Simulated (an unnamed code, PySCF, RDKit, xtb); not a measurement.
# C3H11BO: ranking a sample of isomers, part 2 of 2

Which of a sample of isomers of C3H11BO is the most stable in the gas at 298.15 K, and what are its properties? The sample is small against all isomers, and the most stable one of this formula need not be in it.

xtb, the unnamed code and PySCF; isolated molecules. The steps go on from the part before.

## 11. c615b at CCSD(T)/def2-SVP

input.yaml reads:

```yaml
crystal:
  periodic: [false, false, false]
  atoms:
    - {symbol: C, position_ang: [-1.937034, -0.346632, 1.014113]}
    - {symbol: C, position_ang: [-1.193898, 0.871482, 0.486204]}
    - {symbol: C, position_ang: [0.312792, 0.678476, 0.325315]}
    - {symbol: B, position_ang: [1.127700, 1.954126, -0.205950]}
    - {symbol: O, position_ang: [0.510733, 2.271396, -1.757987]}
    - {symbol: H, position_ang: [-1.805601, -1.215124, 0.348029]}
    - {symbol: H, position_ang: [-1.552403, -0.637077, 2.004997]}
    - {symbol: H, position_ang: [-3.018337, -0.163266, 1.116402]}
    - {symbol: H, position_ang: [-1.653032, 1.154622, -0.486562]}
    - {symbol: H, position_ang: [-1.377189, 1.735699, 1.148630]}
    - {symbol: H, position_ang: [0.503945, -0.219842, -0.297698]}
    - {symbol: H, position_ang: [0.745564, 0.422972, 1.310869]}
    - {symbol: H, position_ang: [2.309166, 1.772446, -0.451924]}
    - {symbol: H, position_ang: [0.879650, 3.008375, 0.359456]}
    - {symbol: H, position_ang: [0.680674, 1.490829, -2.303658]}
    - {symbol: H, position_ang: [-0.452602, 2.324864, -1.669597]}
basis:
  gaussian: {orbitals: def2-SVP}
correlation: {method: ccsd_t, frozen_orbitals: {O: 1, B: 1, C: 1, H: 0}}
```

Run with:

```bash
dft run input.yaml --threads 2 --pin off --max-ram 5220MiB --events-out events.jsonl --progress --plain --runs-dir runs
```

Output, shortened:

```text
Warning: RAYON_NUM_THREADS=2 ignored (pool sized by the plan → 2); use --threads N
Functional definition: HF
  name "HF"
[...]
1284 factors; integrals over basis functions are off by at most 1.3e-3 eV
[...]
mean field -5969.54311278 eV, -219.3766630929 hartree, gradient 1.2e-6 eV, S^2 0.000000; 0 other end points of the search recorded, 0 dependent functions left out
5 core orbitals not correlated: weight in the atoms' cores, before any rotation towards them, 1.000 or more for the frozen orbitals, at most 0.000 for the correlated occupied ones
reference -5969.54311278 eV, -219.3766630929 hartree; 16, 16 occupied and 104, 104 virtual orbitals, 1284 factors
second order -20.16371244 eV of doubles, -0.00000000 eV of singles
cycle   1  -21.37201726 eV  change    -1.2e0 eV  update   8.8e-2
[...]
cycle   8  -21.99867173 eV  change    4.4e-7 eV  update   3.0e-5
perturbative correction -0.58096151 eV, -0.0213499415 hartree
Total energy: -5992.12274601 eV, -220.2064493092 hartree
```

It took 24 s on 2 threads of Arm Neoverse V2, shared host; peak memory 0.82 GiB.

## 12. Free energies and the winner

Energies in kcal/mol from c985b; G adds the thermal terms to the CCSD(T)/def2-SVP + MP2/def2-TZVPP - MP2/def2-SVP energy. The columns left of the relaxed level are at the tight-binding geometries.

```csv
label,SMILES,spin,GFN2-xTB,HF/STO-3G,r2SCAN-D4/def2-SVP,PBE0-D4/def2-SVP,HF/def2-SVP,MP2/def2-SVP,CCSD(T)/def2-SVP + MP2/def2-TZVPP - MP2/def2-SVP,G,share at equilibrium,T1
c985b,C[OH+][BH-](C)C,singlet,0.0,0.0,0.0,0.0,0.0,0.0,0.0,0.0,47.6 %,0.008
c868a,CC(C)[BH2-][OH2+],singlet,-5.7,11.6,2.3,1.0,4.1,-1.1,0.3,0.5,19.5 %,0.008
c615a,CCC[BH2-][OH2+],singlet,-5.4,9.8,2.2,1.2,2.0,-0.9,0.8,0.6,17.6 %,0.008
c615b,CCC[BH2-][OH2+],singlet,-7.6,9.4,1.7,0.3,2.3,-1.3,0.3,0.7,15.3 %,0.008
```

Lowest found: c985b, `C[OH+][BH-](C)C`, a singlet. Bond lengths: C2–B4 1.607 Å, C3–B4 1.602 Å, C1–O5 1.422 Å, B4–O5 1.708 Å, C1–H6 1.099 Å, C1–H7 1.096 Å, C1–H8 1.100 Å, O5–H9 0.967 Å, B4–H10 1.227 Å, C2–H11 1.104 Å, C2–H12 1.107 Å, C2–H13 1.104 Å, C3–H14 1.102 Å, C3–H15 1.107 Å, C3–H16 1.103 Å. Some angles: C2–B4–C3 116.2°, C2–B4–O5 106.1°, C3–B4–O5 102.1°, C1–O5–B4 118.6°, C2–B4–H10 114.8°, C3–B4–H10 115.1°, O5–B4–H10 99.5°, B4–C2–H11 108.2°, B4–C2–H12 113.6°, B4–C2–H13 115.0°.

```xyz
16

C    -1.6525    1.2967   -0.3958
C    -0.3379   -0.3738    1.9757
C    -2.6592   -1.7883    1.7973
B    -1.5008   -0.9765    1.0455
O    -2.3520    0.3662    0.4201
H    -2.3647    2.0123   -0.8309
H    -1.1816    0.7123   -1.1947
H    -0.8729    1.8255    0.1722
H    -2.7789    0.8127    1.1638
H    -1.1119   -1.4778   -0.0053
H     0.2148   -1.2168    2.4251
H    -0.7171    0.2259    2.8250
H     0.4173    0.2314    1.4452
H    -3.4918   -2.0786    1.1355
H    -3.0860   -1.2500    2.6655
H    -2.2358   -2.7229    2.2027
```

## 13. Density, orbitals and dipole (PBE0/def2-SVPD)

input.yaml reads:

```yaml
crystal:
  periodic: [false, false, false]
  atoms:
    - symbol: C
      position_ang: [-1.652490, 1.296735, -0.395755]
    - symbol: C
      position_ang: [-0.337868, -0.373838, 1.975699]
    - symbol: C
      position_ang: [-2.659224, -1.788306, 1.797337]
    - symbol: B
      position_ang: [-1.500797, -0.976494, 1.045469]
    - symbol: O
      position_ang: [-2.351952, 0.366211, 0.420099]
    - symbol: H
      position_ang: [-2.364743, 2.012327, -0.830862]
    - symbol: H
      position_ang: [-1.181564, 0.712261, -1.194685]
    - symbol: H
      position_ang: [-0.872853, 1.825523, 0.172168]
    - symbol: H
      position_ang: [-2.778940, 0.812684, 1.163840]
    - symbol: H
      position_ang: [-1.111939, -1.477811, -0.005328]
    - symbol: H
      position_ang: [0.214816, -1.216841, 2.425150]
    - symbol: H
      position_ang: [-0.717051, 0.225912, 2.825027]
    - symbol: H
      position_ang: [0.417253, 0.231350, 1.445188]
    - symbol: H
      position_ang: [-3.491759, -2.078575, 1.135516]
    - symbol: H
      position_ang: [-3.086004, -1.250004, 2.665488]
    - symbol: H
      position_ang: [-2.235778, -2.722950, 2.202732]
basis:
  gaussian:
    orbitals: def2-SVPD
hamiltonian:
  xc: {name: PBE0}
output: {forces: true, orbitals: {seedname: orbitals}}
```

Run with:

```bash
dft run input.yaml --threads 2 --pin off --max-ram 5220MiB --events-out events.jsonl --progress --plain --runs-dir runs
```

Output, shortened:

```text
Warning: RAYON_NUM_THREADS=2 ignored (pool sized by the plan → 2); use --threads N
[... 2 set-up lines as earlier in the session ...]
[...]
1555 factors; their error is unknown
[...]
mean field -6002.50849812 eV, -220.5881186594 hartree, gradient 4.4e-5 eV, S^2 0.000000; 0 other end points of the search recorded, 0 dependent functions left out
[...]
reference -6002.50853722 eV, -220.5881200965 hartree; 21, 21 occupied and 170, 170 virtual orbitals, 1555 factors
[...]
Atom 11 at    -0.717051     0.225912     2.825027 Å, force     0.001696    -0.021464    -0.033055 eV/Å
Atom 12 at     0.417253     0.231350     1.445188 Å, force    -0.036758    -0.027744     0.020809 eV/Å
Atom 13 at    -3.491759    -2.078575     1.135516 Å, force     0.034014     0.011200     0.024279 eV/Å
Atom 14 at    -3.086004    -1.250004     2.665488 Å, force     0.017946    -0.009251    -0.026546 eV/Å
Atom 15 at    -2.235778    -2.722950     2.202732 Å, force    -0.024709     0.037193    -0.016828 eV/Å
Dipole moment:    -0.213387     0.806103    -0.198773 e Å
```

Wall time 7.8 s (2 threads of Arm Neoverse V2, shared host); peak memory 0.51 GiB.

## 14. Electronic excitations (TD-CAM-B3LYP/def2-SVPD)

An in-house driver calls PySCF's response routines at TD-CAM-B3LYP/def2-SVPD; it has no typed input.

Output:

```text
coarse grid: 12256 points
cycle   1  E = -220.6187758288  dE =  2.432e-01  |g| = 5.287e-01  |ddm| = 5.146e+00
cycle   2  E = -220.6294852029  dE = -1.071e-02  |g| = 5.258e-01  |ddm| = 1.241e+00
cycle   3  E = -220.6877490430  dE = -5.826e-02  |g| = 6.982e-02  |ddm| = 5.761e-01
cycle   4  E = -220.6885142075  dE = -7.652e-04  |g| = 3.067e-02  |ddm| = 1.062e-01
cycle   5  E = -220.6887166498  dE = -2.024e-04  |g| = 4.756e-03  |ddm| = 3.695e-02
cycle   6  E = -220.6887225870  dE = -5.937e-06  |g| = 7.504e-04  |ddm| = 1.028e-02
final grid: 115136 points
cycle   7  E = -220.7369564226  dE = -3.896e-05  |g| = 4.240e-03  |ddm| = 6.984e-02
cycle   8  E = -220.7369568282  dE = -4.056e-07  |g| = 4.257e-03  |ddm| = 1.208e-02
cycle   9  E = -220.7369606386  dE = -3.810e-06  |g| = 5.040e-04  |ddm| = 4.777e-03
cycle  10  E = -220.7369606802  dE = -4.163e-08  |g| = 2.056e-04  |ddm| = 7.683e-04
cycle  11  E = -220.7369606895  dE = -9.269e-09  |g| = 2.329e-05  |ddm| = 3.158e-04
cycle  12  E = -220.7369606897  dE = -1.616e-10  |g| = 8.084e-06  |ddm| = 6.155e-05
converged SCF energy = -220.7369606897

Static polarisability (au): isotropic 62.598, principal 58.299 61.421 68.073

Singlet excitations
state   eV       nm        f      main configurations
  1   6.8177    181.9   0.00721   H->L 0.69, H-1->L 0.22
  2   6.9894    177.4   0.01003   H-1->L 0.69, H->L 0.23
  3   7.8909    157.1   0.02793   H->L+1 0.63, H->L+2 0.29
  4   8.1491    152.1   0.04107   H-1->L+2 0.41, H-1->L+1 0.38
  5   8.2016    151.2   0.00288   H-2->L 0.43, H->L+2 0.16, H-1->L+1 0.10
  6   8.2710    149.9   0.06495   H->L+2 0.41, H-2->L 0.15, H->L+1 0.14
  7   8.3771    148.0   0.06707   H->L+3 0.63, H-1->L+1 0.15
  8   8.4489    146.7   0.04366   H-1->L+2 0.37, H-1->L+1 0.20, H-2->L 0.13

Triplet excitations (Tamm-Dancoff, eV): 6.6844 6.8822 7.6510
```

The roots found:

```csv
excited state,energy (eV),strength
1,6.818,0.0072
2,6.989,0.0100
3,7.891,0.0279
4,8.149,0.0411
5,8.202,0.0029
6,8.271,0.0649
7,8.377,0.0671
8,8.449,0.0437
```

## 15. NMR shieldings (GIAO PBE0/pcSseg-1)

An in-house driver calls PySCF's response routines at GIAO PBE0/pcSseg-1; it has no typed input.

Output:

```text
coarse grid: 12256 points
cycle   1  E = -220.5813912665  dE =  1.745e-01  |g| = 5.910e-01  |ddm| = 3.135e+00
cycle   2  E = -220.5527098814  dE =  2.868e-02  |g| = 7.029e-01  |ddm| = 1.161e+00
cycle   3  E = -220.6677610915  dE = -1.151e-01  |g| = 7.198e-02  |ddm| = 6.544e-01
cycle   4  E = -220.6685359017  dE = -7.748e-04  |g| = 3.254e-02  |ddm| = 6.618e-02
cycle   5  E = -220.6687411479  dE = -2.052e-04  |g| = 5.378e-03  |ddm| = 2.381e-02
cycle   6  E = -220.6687474342  dE = -6.286e-06  |g| = 1.055e-03  |ddm| = 5.834e-03
final grid: 115136 points
cycle   7  E = -220.7078403918  dE = -3.086e-05  |g| = 1.133e-02  |ddm| = 2.259e-02
cycle   8  E = -220.7078208700  dE =  1.952e-05  |g| = 1.544e-02  |ddm| = 1.674e-02
cycle   9  E = -220.7078669427  dE = -4.607e-05  |g| = 1.222e-03  |ddm| = 9.265e-03
cycle  10  E = -220.7078672675  dE = -3.248e-07  |g| = 1.383e-04  |ddm| = 1.099e-03
cycle  11  E = -220.7078672711  dE = -3.663e-09  |g| = 4.116e-05  |ddm| = 1.353e-04
cycle  12  E = -220.7078672715  dE = -3.731e-10  |g| = 1.380e-05  |ddm| = 3.905e-05
converged SCF energy = -220.7078672715

GIAO shielding tensors (ppm)
atom      isotropic    diamagn.    paramagn.     s11        s22        s33       span
  0 C      129.885     248.297    -118.412    102.785    104.137    182.731     79.945
  1 C      178.319     253.590     -75.271    167.185    179.397    188.374     21.189
  2 C      176.446     248.824     -72.379    166.617    175.329    187.391     20.774
  3 B       88.207     186.853     -98.647     58.282     79.128    127.211     68.929
  4 O      287.429     390.356    -102.926    234.248    269.721    358.318    124.070
  5 H       27.738      28.015      -0.277     23.404     25.450     34.360     10.956
  6 H       27.642      30.550      -2.908     24.308     25.416     33.202      8.894
  7 H       27.627      31.799      -4.172     23.107     26.724     33.049      9.942
  8 H       30.685      31.622      -0.937     21.328     29.267     41.459     20.131
  9 H       27.689      30.919      -3.230     26.117     27.202     29.749      3.632
 10 H       31.197      31.903      -0.706     27.344     28.658     37.589     10.245
 11 H       31.896      32.013      -0.117     29.184     29.779     36.723      7.539
 12 H       30.901      34.619      -3.718     26.949     29.482     36.271      9.322
 13 H       30.985      28.876       2.109     27.171     28.555     37.229     10.058
 14 H       31.775      29.197       2.578     28.922     30.173     36.229      7.307
 15 H       31.183      28.703       2.480     27.269     28.585     37.696     10.427
```

Isotropic shieldings, averaged over atoms that the bond graph makes equivalent (absolute, not shifts):

```csv
atoms,shielding (ppm)
C1,129.9
"C2, C3",177.4
B4,88.2
O5,287.4
"H6, H7, H8",27.67
H9,30.68
H10,27.69
"H11, H12, H13, H14, H15, H16",31.32
```

## 16. The cation at the same geometry (PBE0/def2-SVPD)

Changes to input.yaml since step 13:

```diff
@@ -38,4 +38,7 @@
     orbitals: def2-SVPD
+total_charge: 1
+magnetization:
+  spin_polarized: true
+  initial_magnetization: 1
 hamiltonian:
   xc: {name: PBE0}
-output: {forces: true, orbitals: {seedname: orbitals}}
```

Run with:

```bash
dft run input.yaml --threads 2 --pin off --max-ram 5220MiB --events-out events.jsonl --progress --plain --runs-dir runs
```

Output, shortened:

```text
Warning: RAYON_NUM_THREADS=2 ignored (pool sized by the plan → 2); use --threads N
[... 2 set-up lines as earlier in the session ...]
[...]
1555 factors; their error is unknown
[...]
mean field -5992.78989617 eV, -220.2309666254 hartree, gradient 4.1e-6 eV, S^2 0.754680; 2 other end points of the search recorded, 0 dependent functions left out
reference -5992.78993136 eV, -220.2309679185 hartree; 21, 20 occupied and 170, 171 virtual orbitals, 1555 factors
Total energy: -5992.78993136 eV, -220.2309679185 hartree
```

Run time: 26 s. Hardware: 2 threads of Arm Neoverse V2, shared host; peak memory 0.82 GiB.

Difference from the parent: 9.72 eV.

## 17. The anion at the same geometry (PBE0/def2-SVPD)

input.yaml reads:

```yaml
crystal:
  periodic: [false, false, false]
  atoms:
    - {symbol: C, position_ang: [-1.652490, 1.296735, -0.395755]}
    - {symbol: C, position_ang: [-0.337868, -0.373838, 1.975699]}
    - {symbol: C, position_ang: [-2.659224, -1.788306, 1.797337]}
    - {symbol: B, position_ang: [-1.500797, -0.976494, 1.045469]}
    - {symbol: O, position_ang: [-2.351952, 0.366211, 0.420099]}
    - {symbol: H, position_ang: [-2.364743, 2.012327, -0.830862]}
    - {symbol: H, position_ang: [-1.181564, 0.712261, -1.194685]}
    - {symbol: H, position_ang: [-0.872853, 1.825523, 0.172168]}
    - {symbol: H, position_ang: [-2.778940, 0.812684, 1.163840]}
    - {symbol: H, position_ang: [-1.111939, -1.477811, -0.005328]}
    - {symbol: H, position_ang: [0.214816, -1.216841, 2.425150]}
    - {symbol: H, position_ang: [-0.717051, 0.225912, 2.825027]}
    - {symbol: H, position_ang: [0.417253, 0.231350, 1.445188]}
    - {symbol: H, position_ang: [-3.491759, -2.078575, 1.135516]}
    - {symbol: H, position_ang: [-3.086004, -1.250004, 2.665488]}
    - {symbol: H, position_ang: [-2.235778, -2.722950, 2.202732]}
basis:
  gaussian:
    orbitals: def2-SVPD
magnetization:
  spin_polarized: true
  initial_magnetization: 1
scf:
  lower_state_search: "off"
hamiltonian:
  xc: {name: PBE0}
total_charge: -1
```

Run with:

```bash
dft run input.yaml --threads 2 --pin off --max-ram 5220MiB --events-out events.jsonl --progress --plain --runs-dir runs
```

Output, shortened:

```text
Warning: RAYON_NUM_THREADS=2 ignored (pool sized by the plan → 2); use --threads N
[... 2 set-up lines as earlier in the session ...]
[...]
1555 factors; their error is unknown
[...]
mean field -6001.41770235 eV, -220.5480326543 hartree, gradient 4.3e-6 eV, S^2 0.750291; 0 other end points of the search recorded, 0 dependent functions left out
reference -6001.41775061 eV, -220.5480344278 hartree; 22, 21 occupied and 169, 170 virtual orbitals, 1555 factors
Total energy: -6001.41775061 eV, -220.5480344278 hartree
Checks for a lower state left out: stability, starts, cluster_reference, orbital_swaps, neighbouring_geometries, increment
```

It took 7.8 s on 2 threads of Arm Neoverse V2, shared host; peak memory 0.54 GiB.

Parent less the species with the added electron: -1.09 eV. The extra electron isn't bound at this geometry, so the number measures the basis, not the molecule.

## 18. The triplet at the same geometry (PBE0/def2-SVPD)

Changes to input.yaml since step 17:

```diff
@@ -1 +1,4 @@
+basis:
+  gaussian:
+    orbitals: def2-SVPD
 crystal:
@@ -19,12 +22,6 @@
     - {symbol: H, position_ang: [-2.235778, -2.722950, 2.202732]}
-basis:
-  gaussian:
-    orbitals: def2-SVPD
+hamiltonian:
+  xc: {name: PBE0}
 magnetization:
   spin_polarized: true
-  initial_magnetization: 1
-scf:
-  lower_state_search: "off"
-hamiltonian:
-  xc: {name: PBE0}
-total_charge: -1
+  initial_magnetization: 2
```

Run with:

```bash
dft run input.yaml --threads 2 --pin off --max-ram 5220MiB --events-out events.jsonl --progress --plain --runs-dir runs
```

Output, shortened:

```text
Warning: RAYON_NUM_THREADS=2 ignored (pool sized by the plan → 2); use --threads N
[... 2 set-up lines as earlier in the session ...]
[...]
1555 factors; their error is unknown
[...]
mean field -5995.90944277 eV, -220.3456078484 hartree, gradient 1.5e-5 eV, S^2 2.004490; 4 other end points of the search recorded, 0 dependent functions left out
reference -5995.90949785 eV, -220.3456098724 hartree; 22, 20 occupied and 169, 171 virtual orbitals, 1555 factors
Total energy: -5995.90949785 eV, -220.3456098724 hartree
```

Wall time 31 s (2 threads of Arm Neoverse V2, shared host); peak memory 0.83 GiB.

It lies 6.60 eV above the singlet.

## 19. What came out

This closing draws on all 2 parts.

| quantity | value |
| --- | --- |
| lowest structure found | C[OH+][BH-](C)C, singlet |
| next finalist | CC(C)[BH2-][OH2+], singlet, 0.5 kcal/mol higher in G |
| share at equilibrium, among the finalists | 47.6 % |
| funnel | 58 starts, 56 minima at GFN2-xTB, 14 screening runs, 4 relaxed, 4 ranked |
| dipole moment (PBE0/def2-SVPD) | 4.12 D |
| HOMO energy (PBE0/def2-SVPD) | -7.57 eV |
| LUMO energy (PBE0/def2-SVPD) | -0.09 eV |
| HOMO–LUMO gap (PBE0/def2-SVPD) | 7.48 eV |
| lowest excitation (TD-CAM-B3LYP/def2-SVPD) | 6.82 eV (f = 0.007) |
| strongest of the states computed, same level | 8.38 eV (f = 0.067) |
| lowest triplet excitation, same level, Tamm-Dancoff | 6.68 eV |
| vertical ionisation energy | 9.72 eV |
| vertical electron affinity | -1.09 eV (unbound: the value depends on the basis) |
| vertical triplet less singlet | +6.60 eV |

**Reading.** The lowest structure found is `C[OH+][BH-](C)C`. Its margin of 0.5 kcal/mol is inside the likely error of CCSD(T)/def2-SVP + MP2/def2-TZVPP - MP2/def2-SVP with harmonic terms (about 1.5 kcal/mol), so the order of the first two is not settled. HF/STO-3G, r2SCAN-D4/def2-SVP, PBE0-D4/def2-SVP and HF/def2-SVP already put its bonding pattern lowest among the structures in one piece; GFN2-xTB favours the singlet [BH3-][OH+]C(C)C (c072a, not a finalist); MP2/def2-SVP favours the singlet CCC[BH2-][OH2+]. 14 minima inside the window were never screened. Lowest found is not proven lowest: the search is finite, and each finalist counts with one conformer.
